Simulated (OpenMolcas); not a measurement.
# Pm²⁺ among point charges: CASSCF levels and susceptibility

Aim: the splitting of the states of Pm²⁺ in the field of 12 point charges, its lowest levels with spin-orbit coupling and its magnetic susceptibility.

Program: OpenMolcas 26.06. Level of theory: state-averaged CASSCF, spin-orbit coupling by RASSI with atomic mean-field integrals. These are calculated values, not measurements, unless marked.

1 further run of the same task is left out (it didn't finish).

## 1. The system

```
Species                           : Pm²⁺ (promethium, Z = 61, 59 electrons)
Basis                             : ANO-RCC-VTZP [8s7p5d3f2g1h], 104 functions
Scalar Hamiltonian                : DKH2, point nucleus
Inactive shells                   : 1s 2s 2p 3s 3p 3d 4s 4p 4d 5s 5p
Active space                      : 5 electrons in 7 orbitals (4f)
Some configurations of this space : 4f5
Orbitals                          : optimised for the highest spin of each parity, averaged over all roots
```

Outer shells as boxes (Hund's rule):

4f5
```
4f [↑ ][↑ ][↑ ][↑ ][↑ ][  ][  ]
```

The ion sits among 12 point charges of -1 e arranged as a cuboctahedron (Oh), 2.9 Å from the ion. The active orbitals were held to one l.

Each step is its own input file, run in one work folder so that later steps find the files of earlier ones. Labels, J, g values, rates, χT and fits are worked out afterwards by a script from the matrices that RASSI stores. The input lists half of the charges; inversion (Group=XYZ) makes the rest.

## 2. One- and two-electron integrals

Input file a.inp:

```
&GATEWAY
Coord
1

Pm 0.0 0.0 0.0
Basis=ANO-RCC-VTZP
Group=XYZ
NoMove
AngMom=0.0 0.0 0.0
AMFI
XField
6 Angstrom 0
2.050610 2.050610 0.000000 -1.000000
2.050610 -2.050610 0.000000 -1.000000
0.000000 2.050610 2.050610 -1.000000
0.000000 2.050610 -2.050610 -1.000000
2.050610 0.000000 2.050610 -1.000000
2.050610 0.000000 -2.050610 -1.000000
&SEWARD
```

The run is started by

```bash
OMP_NUM_THREADS=1 MOLCAS_MEM=2252 MOLCAS_PROJECT=a pymolcas a.inp > a.log
```

The program printed:

```text
Basis set label: PM.ANO-RCC...8S7P5D3F2G1H.

      Electronic valence basis set:
      ------------------
      Associated Effective Charge  61.000000 au
      Associated Actual Charge     61.000000 au
      Nuclear Model: Point charge

      Shell  nPrim  nBasis  Cartesian Spherical Contaminant
         s      25       8        X
         p      22       7        X
         d      15       5                 X
         f      11       3                 X
         g       4       2                 X
         h       2       1                 X
                  Relativistic Douglas-Kroll-Hess integrals:
                    - DKH order of Hamiltonian: 2
                    - DKH order of Properties : 0
                  Atomic mean-field integrals
```

## 3. CASSCF: sextets of odd parity, 21 roots

Input file a.inp:

```
&RASSCF
FileOrb=start.orb
Symmetry=2
Spin=6
nActEl=5 0 0
Inactive=15 12
Ras2=0 7
CIRoot=21 21 1
SDav=21
CIMx=300
Iter=120 100
PrWF=0.3
OrbListing=Nothing
MaxOrb=0
SupSym
0
1
21 13 14 15 16 17 18 19 29 30 31 32 33 34 35 36 37 38 39 40 41 42
>>> COPY $Project.JobIph JOB001
```

start.orb holds the contracted functions of the basis, ordered by shell, or the orbitals of the step before.

The program printed (excerpt; [...] marks lines left out):

```text
[...]
      Number of active orbitals                  7
[...]
      Spin quantum number                      2.5
[...]
      Active orbitals                            0   7
[...]
      Number of CSFs                            21
      Number of root(s) required                21
[...]
      Convergence after 11 iterations
[...]
      Natural orbitals and occupation numbers for root  1
      sym 2:   0.365255   0.365255   1.000000   0.944570   0.690174   0.690174   0.944570
      Natural orbitals and occupation numbers for root  2
      sym 2:   0.365237   0.365237   0.944548   0.944548   0.690215   0.690215   1.000000
      Natural orbitals and occupation numbers for root  3
      sym 2:   0.359534   0.703467   0.936999   1.000000   0.359534   0.703467   0.936999
::    RASSCF root number  1 Total energy: -10016.01253986
::    RASSCF root number  2 Total energy: -10016.01253986
::    RASSCF root number  3 Total energy: -10016.01253986
[...]
::    RASSCF root number 18 Total energy: -10015.98480541
::    RASSCF root number 19 Total energy: -10015.88507692
::    RASSCF root number 20 Total energy: -10015.88507692
::    RASSCF root number 21 Total energy: -10015.88507692
```

## 4. Reference wave functions, quartets of odd parity, 162 roots

Input file a.inp:

```
&RASSCF
FileOrb=start.orb
Symmetry=2
Spin=4
nActEl=5 0 0
Inactive=15 12
Ras2=0 7
CIRoot=162 162 1
SDav=224
CIMx=300
Iter=120 100
PrWF=0.3
OrbListing=Nothing
MaxOrb=0
CIOnly
SupSym
0
1
21 13 14 15 16 17 18 19 29 30 31 32 33 34 35 36 37 38 39 40 41 42
>>> COPY $Project.JobIph JOB002
```

The program printed (excerpt; [...] marks lines left out):

```text
[...]
      Number of active orbitals                  7
[...]
      Spin quantum number                      1.5
[...]
      Active orbitals                            0   7
[...]
      Number of CSFs                           224
      Number of root(s) required               162
[...]
      Natural orbitals and occupation numbers for root  1
      sym 2:   0.635378   0.537735   0.815741   0.912885   0.634707   0.645294   0.818260
      Natural orbitals and occupation numbers for root  2
      sym 2:   0.633680   0.537735   0.889617   0.664271   0.634108   0.752394   0.888196
      Natural orbitals and occupation numbers for root  3
      sym 2:   0.626026   0.552172   1.011214   0.816608   0.816610   0.551344   0.626025
::    RASSCF root number  1 Total energy: -10015.92246676
::    RASSCF root number  2 Total energy: -10015.92246676
::    RASSCF root number  3 Total energy: -10015.92246414
[...]
::    RASSCF root number 27 Total energy: -10015.92070436
::    RASSCF root number 28 Total energy: -10015.92064057
::    RASSCF root number 29 Total energy: -10015.92064057
::    RASSCF root number 30 Total energy: -10015.92064057
```

CIOnly: the orbitals of an earlier block are kept, and only the CI is solved.

## 5. Reference wave functions, doublets of odd parity, 162 roots

Input file a.inp:

```
&RASSCF
FileOrb=start.orb
Symmetry=2
Spin=2
nActEl=5 0 0
Inactive=15 12
Ras2=0 7
CIRoot=162 162 1
SDav=490
CIMx=300
Iter=120 100
PrWF=0.3
OrbListing=Nothing
MaxOrb=0
CIOnly
SupSym
0
1
21 13 14 15 16 17 18 19 29 30 31 32 33 34 35 36 37 38 39 40 41 42
>>> COPY $Project.JobIph JOB003
```

The program printed (excerpt; [...] marks lines left out):

```text
[...]
      Number of active orbitals                  7
[...]
      Spin quantum number                      0.5
[...]
      Active orbitals                            0   7
[...]
      Number of CSFs                           490
      Number of root(s) required               162
[...]
      Natural orbitals and occupation numbers for root  1
      sym 2:   0.521020   0.572916   0.933076   0.732387   0.521141   0.785994   0.933465
      Natural orbitals and occupation numbers for root  2
      sym 2:   0.552972   0.507057   0.838037   0.732387   0.552821   0.979108   0.837618
      Natural orbitals and occupation numbers for root  3
      sym 2:   0.479150   0.572562   0.788221   0.713440   0.572625   0.788065   1.085937
::    RASSCF root number  1 Total energy: -10015.87754864
::    RASSCF root number  2 Total energy: -10015.87754864
::    RASSCF root number  3 Total energy: -10015.87751988
[...]
::    RASSCF root number 27 Total energy: -10015.87092318
::    RASSCF root number 28 Total energy: -10015.87092318
::    RASSCF root number 29 Total energy: -10015.87088068
::    RASSCF root number 30 Total energy: -10015.87085185
```

CIOnly: the orbitals of an earlier block are kept, and only the CI is solved.

## 6. State interaction with spin-orbit coupling

Input file a.inp:

```
&RASSI
NrOfJobIphs=3 21 108 39
1 2 3 4 5 6 7 8 9 10 11 12 13 14 15 16 17 18 19 20 21
1 2 3 4 5 6 7 8 9 10 11 12 13 14 15 16 17 18 19 20 21 22 23 24 25 26 27
28 29 30 31 32 33 34 35 36 37 38 39 40 41 42 43 44 45 46 47 48 49 50 51
52 53 54 55 56 57 58 59 60 61 62 63 64 65 66 67 68 69 70 71 72 73 74 75
76 77 78 79 80 81 82 83 84 85 86 87 88 89 90 91 92 93 94 95 96 97 98 99
100 101 102 103 104 105 106 107 108
1 2 3 4 5 6 7 8 9 10 11 12 13 14 15 16 17 18 19 20 21 22 23 24 25 26 27
28 29 30 31 32 33 34 35 36 37 38 39
IphNames
JOB001
JOB002
JOB003
EJob
SpinOrbit
DIPRint=1.0
SOCoupling=1000.0
Subsets=2
Property=9
'ANGMOM' 1 'ANGMOM' 2 'ANGMOM' 3 'MLTPL  1' 1 'MLTPL  1' 2 'MLTPL  1' 3
'AMFI' 1 'AMFI' 2 'AMFI' 3
SOProperty=3
'ANGMOM' 1 'ANGMOM' 2 'ANGMOM' 3
```

The program printed (excerpt; [...] marks lines left out):

```text
SPIN-FREE ENERGIES:
  (Shifted by EMIN (a.u.) =     -10016.0125398622)
 SF State       Relative EMIN(au)   Rel lowest level(eV)    D:o, cm**(-1)      L_eff
     1             0.0000000000        0.0000000000              0.0000         5.0
     2             0.0000000000        0.0000000000              0.0000         5.0
     3             0.0000000000        0.0000000000              0.0000         5.0
     4             0.0004502229        0.0122511906             98.8125         5.0
     5             0.0004502229        0.0122511906             98.8125         5.0
     6             0.0004502229        0.0122511906             98.8125         5.0
     7             0.0005059842        0.0137685307            111.0507         5.0
     8             0.0005059848        0.0137685483            111.0508         5.0
     9             0.0006391717        0.0173927476            140.2820         5.0
    10             0.0006391717        0.0173927476            140.2820         5.0
[...]
Eigenvalues of complex Hamiltonian:
   -----------------------------------
  (Shifted by EMIN (a.u.) =     -10016.0125398622)
 SO State       Relative EMIN(au)   Rel lowest level(eV)    D:o, cm**(-1)     J-value
     1            -0.0156879341        0.0000000000              0.0000         1.4
     2            -0.0156879341        0.0000000000              0.0000         1.4
     3            -0.0156879336        0.0000000151              0.0001         2.5
     4            -0.0156879336        0.0000000151              0.0001         2.5
     5            -0.0155122382        0.0047809301             38.5608         2.0
     6            -0.0155122382        0.0047809301             38.5608         2.0
     7            -0.0118896590        0.1033563311            833.6250         2.5
     8            -0.0118896590        0.1033563311            833.6250         2.5
     9            -0.0118896589        0.1033563351            833.6251         3.1
    10            -0.0118896589        0.1033563351            833.6251         3.1
    11            -0.0118070936        0.1056030501            851.7460         2.8
[...]
```

These steps took 83 s in all on 1 thread of Arm Neoverse V1, shared host.

Spin-free states, with their symmetry labels:

```
state  degeneracy  E (cm-1)  free-ion L (%)
  6T1           3         0         H (100)
  6T2           3        99         H (100)
   6E           2       111         H (100)
  6T1           3       140         H (100)
  6T1           3      6039         F (100)
  6T2           3      6079         F (100)
  6A2           1      6087         F (100)
   4E           2     19769         I (100)
  4T2           3     19769          I (99)
  4A2           1     19771          I (99)
  4T2           3     19812          I (89)
  4T1           3     19830          I (90)
  4A1           1     19864          I (99)
  4T1           3     20013          F (87)
  4T2           3     20024          F (86)
  4A2           1     20080          F (79)
  4T1           3     20092          M (94)
  4T2           3     20098          M (91)
  4A1           1     20156          M (99)
  4T1           3     20170          M (99)
   4E           2     20178         M (100)
  4T1           3     20219          M (92)
  4T2           3     20222          M (89)
  4A2           1     20241          M (78)
```

With spin-orbit coupling:

```csv
E (cm-1),Degeneracy,Label,2S+1,J,abs mJ (%),g
0.0,4,Γ8,6,2.50,1/2 (50),
38.6,2,Γ7,6,2.50,3/2 (83),0.58 0.58 0.58
833.6,4,Γ8,6,3.50,3/2 (37),
851.7,2,Γ7,6,3.50,5/2 (75),2.58 2.58 2.58
877.6,2,Γ6,6,3.50,1/2 (58),1.88 1.88 1.88
1839,4,Γ8,6,4.50,5/2 (39),
1856,4,Γ8,6,4.50,7/2 (42),
1884,2,Γ6,6,4.50,1/2 (58),3.88 3.88 3.88
2967,2,Γ7,6,5.50,3/2 (46),4.41 4.41 4.41
2985,4,Γ8,6,5.50,5/2 (33),
2987,2,Γ6,6,5.50,7/2 (73),4.44 4.44 4.44
3008,4,Γ8,6,5.50,9/2 (27),
4194,2,Γ7,6,6.50,5/2 (37),6.25 6.25 6.25
4204,4,Γ8,6,6.50,1/2 (36),
4227,4,Γ8,6,6.50,7/2 (27),
4232,2,Γ6,6,6.50,9/2 (69),6.43 6.43 6.43
4233,2,Γ7,6,6.50,11/2 (44),5.36 5.36 5.36
5466,2,Γ6,6,7.50,1/2 (52),6.65 6.65 6.65
5475,4,Γ8,6,7.50,3/2 (32),
5494,2,Γ7,6,7.50,13/2 (40),7.51 7.51 7.51
5540,4,Γ8,6,7.50,7/2 (39),
5553,4,Γ8,6,7.50,9/2 (39),
7090,2,Γ6,6,0.51,1/2 (100),0.66 0.66 0.66
7331,4,Γ8,6,1.50,1/2 (50),
```

The table of states holds 24 of 68 computed; the rest, higher up, is left out. Principal g values are given for doublets only; a zero marks a field direction without first-order Zeeman splitting.

Powder χT (cm³ K/mol): 0.05 at 2 K, 0.06 at 5 K, 0.07 at 10 K, 0.09 at 20 K, 0.13 at 50 K, 0.18 at 100 K, 0.23 at 150 K, 0.27 at 200 K, 0.33 at 250 K, 0.38 at 300 K.

Stevens parameters of the J = 5/2 multiplet, 39 cm⁻¹ wide (cm⁻¹): B40 = -1.070e-01, B44 = -5.362e-01.

Orbitals of the lowest block (energies include the constant potential of the surroundings):

```
shell     space  energy (hartree)  mean occupation  ⟨r²⟩ (bohr²)
   1s  inactive        -1665.0677            2.000      0.000698
   2s  inactive         -273.5867            2.000        0.0115
   2p  inactive         -244.3758            6.000       0.00920
   3s  inactive          -60.0755            2.000        0.0769
   3p  inactive          -50.6486            6.000        0.0769
   3d  inactive          -37.5091           10.000        0.0653
   4s  inactive          -11.3350            2.000         0.397
   4p  inactive           -8.1333            6.000         0.448
   4d  inactive           -3.4480           10.000         0.554
   4f      RAS2                              5.000          1.22
   5s  inactive           -0.1807            2.000          2.43
   5p  inactive            0.6808            6.000          3.27
```

## 7. Results

```
                                            quantity                            value
                                              method                           CASSCF
                              spin-free ground state  6T1, 3-fold in its orbital part
first state of the same spin within the active space                 6T2 at 98.8 cm⁻¹
                                        lowest level                        4-fold Γ8
                                          next level                        38.6 cm⁻¹
                                         χT at 300 K                   0.38 cm³ K/mol
                           effective moment at 300 K                          1.75 μB
```

In words: The spin-free ground state (6T1) comes to 100 % from free-ion H terms and keeps the highest spin of the shell. The quartets, doublets rest on orbitals optimised for another spin in at least one step, which raises them against the optimised states. Not all states of the active space went into the spin-orbit step. High states of lower spin are left out of the spin-orbit mixing, and CASSCF puts spin-flip levels too high. Point charges carry no covalency, so the field is a model and not that of real ligands.
